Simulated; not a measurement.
# ZnH4O3: what a guessed cell relaxes into, part 2 of 3

Where does this trial cell of ZnH4O3 go when cell and atoms are let free?

DFT PBE, scalar-relativistic, plane waves, PAW. The steps go on from the part before.

## 4. Rough relaxation on the coarse mesh

Contents of input.yaml:

```yaml
crystal:
  lattice:
    - [4.33365408, 0.0, 0.0]
    - [0.0, 4.33365408, 0.0]
    - [0.0, 0.0, 4.33365408]
  atoms:
    - { symbol: Zn, position: [0.0, 0.0, 0.0] }
    - { symbol: H, position: [0.24259999, 0.24259999, 0.24259999] }
    - { symbol: H, position: [0.24259999, 0.75740001, 0.75740001] }
    - { symbol: H, position: [0.75740001, 0.75740001, 0.24259999] }
    - { symbol: H, position: [0.75740001, 0.24259999, 0.75740001] }
    - { symbol: O, position: [0.5, 0.0, 0.0] }
    - { symbol: O, position: [0.0, 0.5, 0.0] }
    - { symbol: O, position: [0.0, 0.0, 0.5] }
basis:
  ecutwfc: 420
kpoints:
  mp_grid: { grid: [4, 4, 4] }
hamiltonian:
  xc: pbe
scf:
  occupations: { method: gaussian, width: 0.1 }
  lower_state_search: "off"
output:
  forces: true
  stress: true
  eigenvalues: true
relax:
  adjacent_minimum: "off"
  f_tol: 0.04
  max_steps: 70
  cell: { stress_tol: 0.4 }
```

Run with:

```console
$ dft run input.yaml --threads 1 --pin off --max-ram 2048MiB --backend cpu --events-out ev --progress --plain --runs-dir out
```

What it wrote:

```text
Warning: RAYON_NUM_THREADS=1 ignored (pool sized by the plan → 1); use --threads N
Engine: dft, aarch64-unknown-linux-gnu
Pseudopotentials: kind: paw
Pseudopotential: Zn, paw, valence charge 12, recommended cutoff 420 eV (normal), Zn.paw
Pseudopotential: H, paw, valence charge 1, recommended cutoff 420 eV (normal), H.paw
Pseudopotential: O, paw, valence charge 6, recommended cutoff 420 eV (normal), O.paw
Functional definition: PBE
  parameter kappa = 0.804
  parameter beta = 0.06672455060314922
  exchange = pbe_x(kappa = kappa, mu = beta*pi^2/3)
  correlation = pbe_c(beta = beta)
Crystal: 8 atoms, lattice volume = 81.388 Å³
Basis set: ecut = 420 eV, 1575 PW (Γ), exchange–correlation on 60×60×60 points (8 copies of the dense FFT grid, shifted against one another)
Bands: 25, of which v1, the nominal top of the filled ones, is band 17 counted from 1 (16 counted from 0)
Symmetry: 24 space group operations
Space group: P-43m (ITA 215), of the structure as read, at distance tolerance 4.3e-5 Å
k-points: 10 of 64 (time reversal used)
Non-local potential: Zn, projectors of the file, l = 0: 2, l = 1: 2, l = 2: 3, l = 3: 1
Non-local potential: H, projectors of the file, l = 0: 2, l = 1: 1
Non-local potential: O, projectors of the file, l = 0: 2, l = 1: 2, l = 2: 1
PAW form: soft (Blöchl's): semilocal exchange-correlation on the pseudo side does not see the compensation charge
PAW one-centre angular grid: Zn, 590 points (default); XC on 64 Gauss nodes
PAW one-centre angular grid: H, 110 points (default); XC on 64 Gauss nodes
PAW one-centre angular grid: O, 110 points (default); XC on 64 Gauss nodes
Initial density: superposition of atomic densities (neutral atoms: chi_scale 0, normalization atom), corrected by the library's trained network
Initial wavefunctions: pseudopotential atomic-orbital guess
Functional: x = pbe(κ = 0.804, μ = 0.2195149727645171), c = pbe(β = 0.06672455060314922)
SCF iter   1: F=—  HF=-5073.889664 eV  |F-HF|=—  |Δ(HF+E_count)|=         —  Δρ=4.75e-3  dr2=1.07e-2  ethr=1.77e-3  ⟨swp⟩=5.7  Hψ=1205  notcnv=0  defer=4
preconditioner: auto → Resta (q_TF=auto, 2.359 Å⁻¹)  ε∞=4.9  [insulator: Δε(μ)=1.019 eV  Ē_g=12.170 eV  σ=0.100 eV  W_gap=0.90  n_scr=18 (ndim 8)  ℏωp=24.0 eV  f_vac=0.176  D(μ)=0.80/eV (n_scr^D=0)  ε∞_Penn≈4.9]
SCF iter   2: F=—  HF=-5073.893697 eV  |F-HF|=—  |Δ(HF+E_count)|=   4.03e-3  Δρ=2.24e-3  dr2=2.22e-3  ethr=3.16e-5  ⟨swp⟩=2.5  Hψ=485  notcnv=0  defer=4
SCF iter   3: F=—  HF=-5073.895205 eV  |F-HF|=—  |Δ(HF+E_count)|=   1.51e-3  Δρ=1.23e-3  dr2=9.60e-4  ethr=6.52e-6  ⟨swp⟩=2.0  Hψ=354  notcnv=0  defer=4
SCF iter   4: F=—  HF=-5073.895911 eV  |F-HF|=—  |Δ(HF+E_count)|=   7.05e-4  Δρ=3.25e-4  dr2=6.70e-5  ethr=2.82e-6  ⟨swp⟩=2.6  Hψ=363  notcnv=0  defer=4
SCF iter   5: F=—  HF=-5073.895895 eV  |F-HF|=—  |Δ(HF+E_count)|=   1.55e-5  Δρ=1.63e-4  dr2=2.34e-5  ethr=1.97e-7  ⟨swp⟩=2.1  Hψ=357  notcnv=0  defer=4
SCF iter   6: F=—  HF=-5073.895943 eV  |F-HF|=—  |Δ(HF+E_count)|=   4.79e-5  Δρ=6.68e-5  dr2=3.53e-6  ethr=6.87e-8  ⟨swp⟩=2.0  Hψ=320  notcnv=0  defer=4
SCF iter   7: F=—  HF=-5073.895947 eV  |F-HF|=—  |Δ(HF+E_count)|=   4.23e-6  Δρ=2.33e-5  dr2=4.42e-7  ethr=1.04e-8  ⟨swp⟩=2.3  Hψ=337  notcnv=0  defer=4
SCF iter   8: F=-5073.895948 eV  HF=-5073.895948 eV  |F-HF|=6.04e-9  |Δ(HF+E_count)|=   4.83e-7  Δρ=2.50e-6  dr2=9.16e-9  ethr=2.94e-10  ⟨swp⟩=8.5  Hψ=1211  notcnv=0
SCF 1 converged in 8 iterations: F = -5073.895948 eV  dr2 = 9.16e-9
relax step   1: F+E_penalty+E_count = -5073.89594762 eV  Δ(F+E_penalty+E_count) = +0.000e0 eV  max|allowed force component| = 3.601e-1 eV/Å  Δτ_max = 0.0000 Å  P = -16.033 GPa  Ω = 81.388 Å³  (8 SCF iters, dr2 threshold 1.00e-7 eV, accepted)
Crystal: 8 atoms, lattice volume = 69.872 Å³
Basis set: ecut = 420 eV, 1357 PW (Γ), exchange–correlation on 60×60×60 points (8 copies of the dense FFT grid, shifted against one another)
Initial density: handed on by an earlier stage of this run
Initial wavefunctions: those handed on with the density
iter 1 solved again at ethr=6.03e-4 eV; its pass at ethr=3.10e-3 eV (dr2=2.05e-1 eV) is discarded
SCF iter   1: F=—  HF=-5074.869809 eV  |F-HF|=—  |Δ(HF+E_count)|=         —  Δρ=1.65e-2  dr2=2.03e-1  ethr=6.03e-4  ⟨swp⟩=1.1  Hψ=1299  notcnv=0
preconditioner: auto → Resta (q_TF=auto, 2.420 Å⁻¹)  ε∞=4.7  [insulator: Δε(μ)=1.414 eV  Ē_g=13.412 eV  σ=0.100 eV  W_gap=0.90  n_scr=18 (ndim 8)  ℏωp=25.9 eV  f_vac=0.123  D(μ)=0.79/eV (n_scr^D=0)  ε∞_Penn≈4.7]
SCF iter   2: F=—  HF=-5074.815625 eV  |F-HF|=—  |Δ(HF+E_count)|=   5.42e-2  Δρ=4.91e-3  dr2=1.98e-2  ethr=5.96e-4  ⟨swp⟩=2.0  Hψ=460  notcnv=0
SCF iter   3: F=—  HF=-5074.809437 eV  |F-HF|=—  |Δ(HF+E_count)|=   6.19e-3  Δρ=2.81e-3  dr2=1.22e-2  ethr=5.82e-5  ⟨swp⟩=2.0  Hψ=426  notcnv=0
SCF iter   4: F=—  HF=-5074.808114 eV  |F-HF|=—  |Δ(HF+E_count)|=   1.32e-3  Δρ=2.73e-3  dr2=4.60e-3  ethr=3.59e-5  ⟨swp⟩=2.0  Hψ=331  notcnv=0
SCF iter   5: F=—  HF=-5074.807127 eV  |F-HF|=—  |Δ(HF+E_count)|=   9.86e-4  Δρ=7.28e-4  dr2=4.66e-4  ethr=1.35e-5  ⟨swp⟩=2.0  Hψ=365  notcnv=0
SCF iter   6: F=—  HF=-5074.807403 eV  |F-HF|=—  |Δ(HF+E_count)|=   2.75e-4  Δρ=1.93e-4  dr2=3.53e-5  ethr=1.37e-6  ⟨swp⟩=2.6  Hψ=338  notcnv=0
SCF iter   7: F=—  HF=-5074.807466 eV  |F-HF|=—  |Δ(HF+E_count)|=   6.36e-5  Δρ=5.47e-5  dr2=2.19e-6  ethr=1.04e-7  ⟨swp⟩=2.0  Hψ=334  notcnv=0
SCF iter   8: F=-5074.807472 eV  HF=-5074.807471 eV  |F-HF|=3.12e-7  |Δ(HF+E_count)|=   5.23e-6  Δρ=1.53e-5  dr2=1.44e-7  ethr=2.35e-9  ⟨swp⟩=8.0  Hψ=1193  notcnv=0
SCF 2 converged in 8 iterations: F = -5074.807472 eV  dr2 = 1.44e-7
relax step   2: F+E_penalty+E_count = -5074.80747179 eV  Δ(F+E_penalty+E_count) = -9.115e-1 eV  max|allowed force component| = 1.457e-1 eV/Å  Δτ_max = 0.0004 Å  P = -6.783 GPa  Ω = 69.872 Å³  energy of the carried Pulay correction = +4.307e-2 eV  (8 SCF iters, dr2 threshold 8.00e-7 eV, accepted)
Crystal: 8 atoms, lattice volume = 63.337 Å³
Basis set: ecut = 420 eV, 1237 PW (Γ), exchange–correlation on 60×60×60 points (8 copies of the dense FFT grid, shifted against one another)
iter 1 solved again at ethr=3.10e-4 eV; its pass at ethr=3.10e-3 eV (dr2=1.05e-1 eV) is discarded
SCF iter   1: F=—  HF=-5074.951840 eV  |F-HF|=—  |Δ(HF+E_count)|=         —  Δρ=1.28e-2  dr2=1.06e-1  ethr=3.10e-4  ⟨swp⟩=1.2  Hψ=1403  notcnv=0
preconditioner: auto → Resta (q_TF=auto, 2.460 Å⁻¹)  ε∞=4.8  [insulator: Δε(μ)=1.403 eV  Ē_g=14.020 eV  σ=0.100 eV  W_gap=0.89  n_scr=18 (ndim 8)  ℏωp=27.2 eV  f_vac=0.111  D(μ)=0.79/eV (n_scr^D=0)  ε∞_Penn≈4.8]
SCF iter   2: F=—  HF=-5074.922687 eV  |F-HF|=—  |Δ(HF+E_count)|=   2.92e-2  Δρ=3.51e-3  dr2=9.54e-3  ethr=3.10e-4  ⟨swp⟩=2.0  Hψ=451  notcnv=0
SCF iter   3: F=—  HF=-5074.919935 eV  |F-HF|=—  |Δ(HF+E_count)|=   2.75e-3  Δρ=2.15e-3  dr2=6.00e-3  ethr=2.81e-5  ⟨swp⟩=2.0  Hψ=390  notcnv=0
SCF iter   4: F=—  HF=-5074.919169 eV  |F-HF|=—  |Δ(HF+E_count)|=   7.66e-4  Δρ=1.94e-3  dr2=1.94e-3  ethr=1.76e-5  ⟨swp⟩=2.1  Hψ=352  notcnv=0
SCF iter   5: F=—  HF=-5074.918818 eV  |F-HF|=—  |Δ(HF+E_count)|=   3.51e-4  Δρ=5.19e-4  dr2=1.85e-4  ethr=5.69e-6  ⟨swp⟩=2.1  Hψ=390  notcnv=0
SCF iter   6: F=—  HF=-5074.919001 eV  |F-HF|=—  |Δ(HF+E_count)|=   1.83e-4  Δρ=1.30e-4  dr2=1.06e-5  ethr=5.44e-7  ⟨swp⟩=2.5  Hψ=344  notcnv=0
SCF iter   7: F=—  HF=-5074.919026 eV  |F-HF|=—  |Δ(HF+E_count)|=   2.46e-5  Δρ=4.11e-5  dr2=8.85e-7  ethr=3.11e-8  ⟨swp⟩=2.1  Hψ=355  notcnv=0
SCF iter   8: F=-5074.919028 eV  HF=-5074.919028 eV  |F-HF|=1.33e-7  |Δ(HF+E_count)|=   2.28e-6  Δρ=1.15e-5  dr2=6.43e-8  ethr=2.35e-9  ⟨swp⟩=7.6  Hψ=1151  notcnv=0
SCF 3 converged in 8 iterations: F = -5074.919028 eV  dr2 = 6.43e-8
relax step   3: F+E_penalty+E_count = -5074.91902830 eV  Δ(F+E_penalty+E_count) = -1.116e-1 eV  max|allowed force component| = 3.686e-2 eV/Å  Δτ_max = 0.0010 Å  P = +3.569 GPa  Ω = 63.337 Å³  energy of the carried Pulay correction = +7.057e-2 eV  (8 SCF iters, dr2 threshold 8.00e-7 eV, accepted)
[... 12 lines left out ...]
relax step   4: F+E_penalty+E_count = -5074.92924612 eV  Δ(F+E_penalty+E_count) = -1.022e-2 eV  max|allowed force component| = 3.278e-2 eV/Å  Δτ_max = 0.0104 Å  P = -0.265 GPa  Ω = 65.571 Å³  energy of the carried Pulay correction = +6.090e-2 eV  (7 SCF iters, dr2 threshold 8.00e-7 eV, accepted)
[... 12 lines left out ...]
relax step   5: F+E_penalty+E_count = -5074.90465293 eV  Δ(F+E_penalty+E_count) = +2.459e-2 eV  max|allowed force component| = 3.291e-2 eV/Å  Δτ_max = 0.0000 Å  P = -0.858 GPa  Ω = 65.571 Å³  stress off target by 8.58e-1 GPa  SCF on the basis re-selected at this cell (its energy is not comparable with the rows above)  (7 SCF iters)
[... 11 lines left out ...]
relax step   6: F+E_penalty+E_count = -5074.90995490 eV  Δ(F+E_penalty+E_count) = -5.302e-3 eV  max|allowed force component| = 7.433e-4 eV/Å  Δτ_max = 0.0086 Å  P = +0.003 GPa  Ω = 64.948 Å³  energy of the carried Pulay correction = +2.730e-3 eV  (6 SCF iters, dr2 threshold 8.00e-7 eV, accepted)
iter 1 solved again at ethr=1.09e-7 eV; its pass at ethr=3.10e-3 eV (dr2=3.72e-5 eV) is discarded
SCF iter   1: F=—  HF=-5074.906046 eV  |F-HF|=—  |Δ(HF+E_count)|=         —  Δρ=1.16e-4  dr2=1.48e-6  ethr=1.09e-7  ⟨swp⟩=2.9  Hψ=1764  notcnv=0
preconditioner: auto → Resta (q_TF=auto, 2.449 Å⁻¹)  ε∞=4.9  [insulator: Δε(μ)=1.183 eV  Ē_g=13.670 eV  σ=0.100 eV  W_gap=0.90  n_scr=18 (ndim 8)  ℏωp=26.9 eV  f_vac=0.135  D(μ)=0.79/eV (n_scr^D=0)  ε∞_Penn≈4.9]
SCF iter   2: F=—  HF=-5074.906018 eV  |F-HF|=—  |Δ(HF+E_count)|=   2.83e-5  Δρ=5.85e-5  dr2=7.04e-7  ethr=4.36e-9  ⟨swp⟩=2.0  Hψ=421  notcnv=0
SCF iter   3: F=—  HF=-5074.906018 eV  |F-HF|=—  |Δ(HF+E_count)|=   6.50e-7  Δρ=2.75e-5  dr2=1.06e-7  ethr=2.07e-9  ⟨swp⟩=2.6  Hψ=412  notcnv=0
SCF iter   4: F=—  HF=-5074.906019 eV  |F-HF|=—  |Δ(HF+E_count)|=   2.83e-7  Δρ=5.50e-6  dr2=1.81e-8  ethr=3.10e-10  ⟨swp⟩=2.0  Hψ=397  notcnv=0
SCF iter   5: F=—  HF=-5074.906019 eV  |F-HF|=—  |Δ(HF+E_count)|=   2.38e-8  Δρ=3.13e-6  dr2=8.96e-9  ethr=1.51e-11  ⟨swp⟩=4.4  Hψ=835  notcnv=0
SCF iter   6: F=-5074.906019 eV  HF=-5074.906019 eV  |F-HF|=3.54e-9  |Δ(HF+E_count)|=   1.42e-8  Δρ=1.21e-6  dr2=1.59e-9  ethr=1.51e-11  ⟨swp⟩=5.0  Hψ=943  notcnv=0
SCF 7 converged in 6 iterations: F = -5074.906019 eV  dr2 = 1.59e-9
relax step   7: F+E_penalty+E_count = -5074.90601882 eV  Δ(F+E_penalty+E_count) = +3.936e-3 eV  max|allowed force component| = 6.924e-4 eV/Å  Δτ_max = 0.0000 Å  P = -0.040 GPa  Ω = 64.948 Å³  stress off target by 3.98e-2 GPa  SCF on the basis re-selected at this cell (its energy is not comparable with the rows above)  (6 SCF iters)
basis re-selected at this cell: Δ(F+E_penalty+E_count) = +3.936e-3 eV, ΔP = -0.043 GPa vs the last step (what re-selecting the basis moved, of the pressure what is left beyond the Pulay correction that the steps carried, after the strain that the cell walked since its last selection, with what the two solves' SCF thresholds leave and, on support functions, any second-order correction that the steps lacked; it is no measure of the basis error at this ecutwfc). This SCF's stress stands 3.98e-2 GPa from its target on what of the cell is left free (relax.cell.stress_tol is 4.00e-1 GPa) and its largest allowed force component is 6.92e-4 eV/Å (relax.f_tol is 4.00e-2 eV/Å): within both
SCF converged after 6 iterations
Free energy (F): -5074.906019 eV
Harris-Foulkes:  -5074.906019 eV  (|F-HF|=3.54e-9)
Internal energy: -5074.902046 eV  (E = F + TS)
E sigma→0 (E₀):  -5074.904032 eV
Entropy (-TS):   -0.003973 eV (-0.497 meV/atom)
Fermi energy:    3.353564 eV
--- Per-component energies (eV) ---
  E_band       = -113.472611
  E_kinetic    = 691.666625
  E_local      = -3622.149960  (includes V_loc(G=0)·N_el)
  E_nonlocal   = 767.413194
  E_hartree    = 1464.382733
  E_xc         = -388.585481
  E_vxc        = -373.552080  (∫ρ·V_xc dr)
  E_paw        = -2302.994637  (= ΣΔE_a)
  E_vpaw       = -505.618251  (= ΣTr[D̂ρ^β])
  E_aug_tail   = 0.003861  (compensation charges beyond the density's cutoff)
  E_ewald      = -1684.638383
  E_smearing   = -0.003973  (= −TS)
  E_closure    = -0.000000  (closes the sum)
  Σ components = -5074.906019   (vs F -5074.906019, Δ=0.00e0)
--- Forces (eV/Å), atoms counted from 1 ---
  atom   1  Zn    -0.00000000    -0.00000000    -0.00000000
  atom   2  H     -0.00069245    -0.00069245    -0.00069245
  atom   3  H     -0.00069245     0.00069245     0.00069245
  atom   4  H      0.00069245     0.00069245    -0.00069245
  atom   5  H      0.00069245    -0.00069245     0.00069245
  atom   6  O     -0.00000000     0.00000000     0.00000000
  atom   7  O      0.00000000     0.00000000     0.00000000
  atom   8  O     -0.00000000    -0.00000000    -0.00000000
  max |Σ_I F_I| component: 2.91e-17 eV/Å
--- Stress (GPa, compression-positive) ---
       -0.039836      -0.000000       0.000000
       -0.000000      -0.039836       0.000000
        0.000000       0.000000      -0.039836
  P = ⅓ Tr σ = -0.0398 GPa (-0.398 kbar)
--- Band table (eV; the first three rows and the last of 10) ---
  k-point 0: bands = ["-15.5355", "-13.6389", "-13.6389", "-3.7676", "-3.7676", "-3.7676", "-2.2018", "-2.2018", "-2.2018", "-1.8469", "-1.8469", "1.5640", "1.5640", "1.5640", "1.6287", "1.6287", "1.6287", "2.5713", "7.9657", "7.9657", "7.9657", "8.2167", "14.4866", "14.4866", "16.7756"]
  k-point 1: bands = ["-15.3113", "-13.8458", "-13.6299", "-3.9740", "-3.7829", "-3.7829", "-2.7669", "-2.0914", "-2.0914", "-1.8465", "-1.2988", "0.3552", "1.3128", "1.3128", "1.4202", "1.6978", "1.6978", "4.4475", "7.6459", "8.0187", "8.0187", "9.3487", "14.0407", "15.3164", "15.5168"]
  k-point 2: bands = ["-14.9739", "-14.1688", "-13.6209", "-4.1486", "-3.7977", "-3.7977", "-3.0420", "-1.9682", "-1.9682", "-1.8462", "-1.2112", "-0.0432", "1.0906", "1.0906", "1.2828", "1.7283", "1.7283", "6.0170", "6.9019", "8.0724", "8.0724", "11.5722", "12.5004", "14.8486", "16.3843"]
  k-point 9: bands = ["-14.0768", "-14.0768", "-14.0768", "-5.8228", "-3.9138", "-3.9138", "-3.9138", "-3.7336", "-3.7336", "-0.2234", "-0.2234", "-0.2234", "2.5135", "2.5135", "2.5135", "3.2642", "3.2642", "5.1363", "6.2121", "6.2121", "6.2121", "13.1684", "14.0950", "14.0950", "14.0950"]
--- Relaxed structure (5 steps of the walk, 5 accepted, 2 SCFs on fresh bases) ---
  F+E_penalty+E_count = -5074.90601882 eV   max|allowed force component| = 6.924e-4 eV/Å   (the final SCF, on the basis selected at the relaxed cell)
  cell:  # Å, volume = 64.9477 Å³
    - [4.01964624032802, -2.888894916580855e-34, 5.1037170986912655e-33]
    - [-2.888894916580855e-34, 4.01964624032802, 2.5679093385814044e-33]
    - [4.0765544616847386e-33, 2.567909338581404e-33, 4.01964624032802]
  atoms:
    - { symbol: Zn, position: [-7.270913888415383e-20, 4.456366576770717e-20, 2.1109104837334968e-20] }
    - { symbol: H, position: [0.24217158771401853, 0.24217158771401856, 0.24217158771401856] }
    - { symbol: H, position: [0.24217158771401853, 0.7578284122859813, 0.7578284122859813] }
    - { symbol: H, position: [0.7578284122859812, 0.7578284122859813, 0.24217158771401856] }
    - { symbol: H, position: [0.7578284122859812, 0.24217158771401856, 0.7578284122859813] }
    - { symbol: O, position: [0.49999999999999994, 4.456366576770714e-20, 2.110910483733503e-20] }
    - { symbol: O, position: [-7.27091388841542e-20, 0.49999999999999994, 2.110910483733498e-20] }
    - { symbol: O, position: [-7.270913888415385e-20, 4.456366576770686e-20, 0.49999999999999994] }
```

Wall time 27 s (1 thread of Arm Neoverse N1, shared host); peak memory 0.33 GiB.

Relaxation path:

| step | E - E(step 1) (eV/cell) | largest force component (eV/Å) | pressure (GPa) | volume (Å³) |
| --- | --- | --- | --- | --- |
| 1 | 0.0000 | 0.3601 | -16.03 | 81.39 |
| 2 | -0.9115 | 0.1457 | -6.78 | 69.87 |
| 3 | -1.0231 | 0.0369 | 3.57 | 63.34 |
| 4 | -1.0333 | 0.0328 | -0.27 | 65.57 |
| 5 | -1.0087 | 0.0329 | -0.86 | 65.57 |
| 6 | -1.0140 | 0.0007 | 0.00 | 64.95 |
| 7 | -1.0101 | 0.0007 | -0.04 | 64.95 |

Step 1 is the start. Steps 5, 7 each repeat the geometry before them on a plane-wave basis chosen anew, so the energy can jump there without any move.

|  | before | after | change |
| --- | --- | --- | --- |
| a (Å) | 4.334 | 4.020 | -7.2 % |
| b (Å) | 4.334 | 4.020 | -7.2 % |
| c (Å) | 4.334 | 4.020 | -7.2 % |
| volume (Å³/atom) | 10.17 | 8.12 | -20.2 % |
| shortest distance (Å) | 1.821 | 1.686 | -7.4 % |
| space group (0.01 Å) | P-43m | P-43m | same |

The run keeps the 24 symmetry operations of the start, so it could not have lowered the symmetry.

## 5. Spin check on a coarse mesh

Contents of input.yaml:

```yaml
crystal:
  lattice:
    - [4.0196462403, 0.0, 0.0]
    - [0.0, 4.0196462403, 0.0]
    - [0.0, 0.0, 4.0196462403]
  atoms:
    - { symbol: Zn, position: [0.0, 0.0, 0.0] }
    - { symbol: H, position: [0.2421715877, 0.2421715877, 0.2421715877] }
    - { symbol: H, position: [0.2421715877, 0.7578284123, 0.7578284123] }
    - { symbol: H, position: [0.7578284123, 0.7578284123, 0.2421715877] }
    - { symbol: H, position: [0.7578284123, 0.2421715877, 0.7578284123] }
    - { symbol: O, position: [0.5, 0.0, 0.0], spin: 1.0 }
    - { symbol: O, position: [0.0, 0.5, 0.0], spin: 1.0 }
    - { symbol: O, position: [0.0, 0.0, 0.5], spin: 1.0 }
basis:
  ecutwfc: 420
kpoints:
  mp_grid: { grid: [4, 4, 4] }
hamiltonian:
  xc: pbe
scf:
  occupations: { method: gaussian, width: 0.1 }
  lower_state_search: "off"
output:
  forces: true
  stress: true
  eigenvalues: true
  populations: true
magnetization:
  spin_polarized: true
```

Run with:

```console
$ dft run input.yaml --threads 1 --pin off --max-ram 2048MiB --backend cpu --events-out ev --progress --plain --runs-dir out
```

What it wrote, shortened:

```text
[...]
SCF converged after 17 iterations
Magnetization: -0.0000 μB (17.0000 up, 17.0000 down)
Absolute magnetization: 0.0000 μB (∫|ρ↑−ρ↓|, with the PAW one-centre terms)
Spin contamination: 0.0000 ħ² per cell (⟨S²⟩ above its minimum at these occupations)
[...]
Free energy (F): -5074.906019 eV
[...]
E sigma→0 (E₀):  -5074.904032 eV
Entropy (-TS):   -0.003973 eV (-0.497 meV/atom)
Fermi energy:    3.353594 eV
[...]
--- Band table (eV; the first three rows and the last of 20) ---
[... band rows left out ...]
[...]
--- Löwdin populations: 8 sites ---
  site symbol       q [e]    m [muB]
     0     Zn     10.3580    -0.0000
     1      H      0.7441     0.0000
     2      H      0.7441     0.0000
     3      H      0.7441     0.0000
     4      H      0.7441     0.0000
     5      O      6.8022    -0.0000
     6      O      6.8022    -0.0000
     7      O      6.8022    -0.0000
  spilling = 0.007623 (of n_electrons = 34.000000)
```

It took 13 s on 1 thread of Arm Neoverse N1, shared host; peak memory 0.31 GiB.

By site:

```
atom  Löwdin electrons
 Zn1             10.36
  H2              0.74
  H3              0.74
  H4              0.74
  H5              0.74
  O6              6.80
  O7              6.80
  O8              6.80
```

The Löwdin counts miss 0.26 of the 34 electrons, which the atomic orbitals do not span, so they are no charges.

The same cell is solved with trial moments on O. The largest site moment that stays is 0.00 μB and the cell's total 0.00 μB. The workflow keeps spin only above 0.25 μB on a site, so the next run goes without spin.

(Continued in part 3 of 3.)
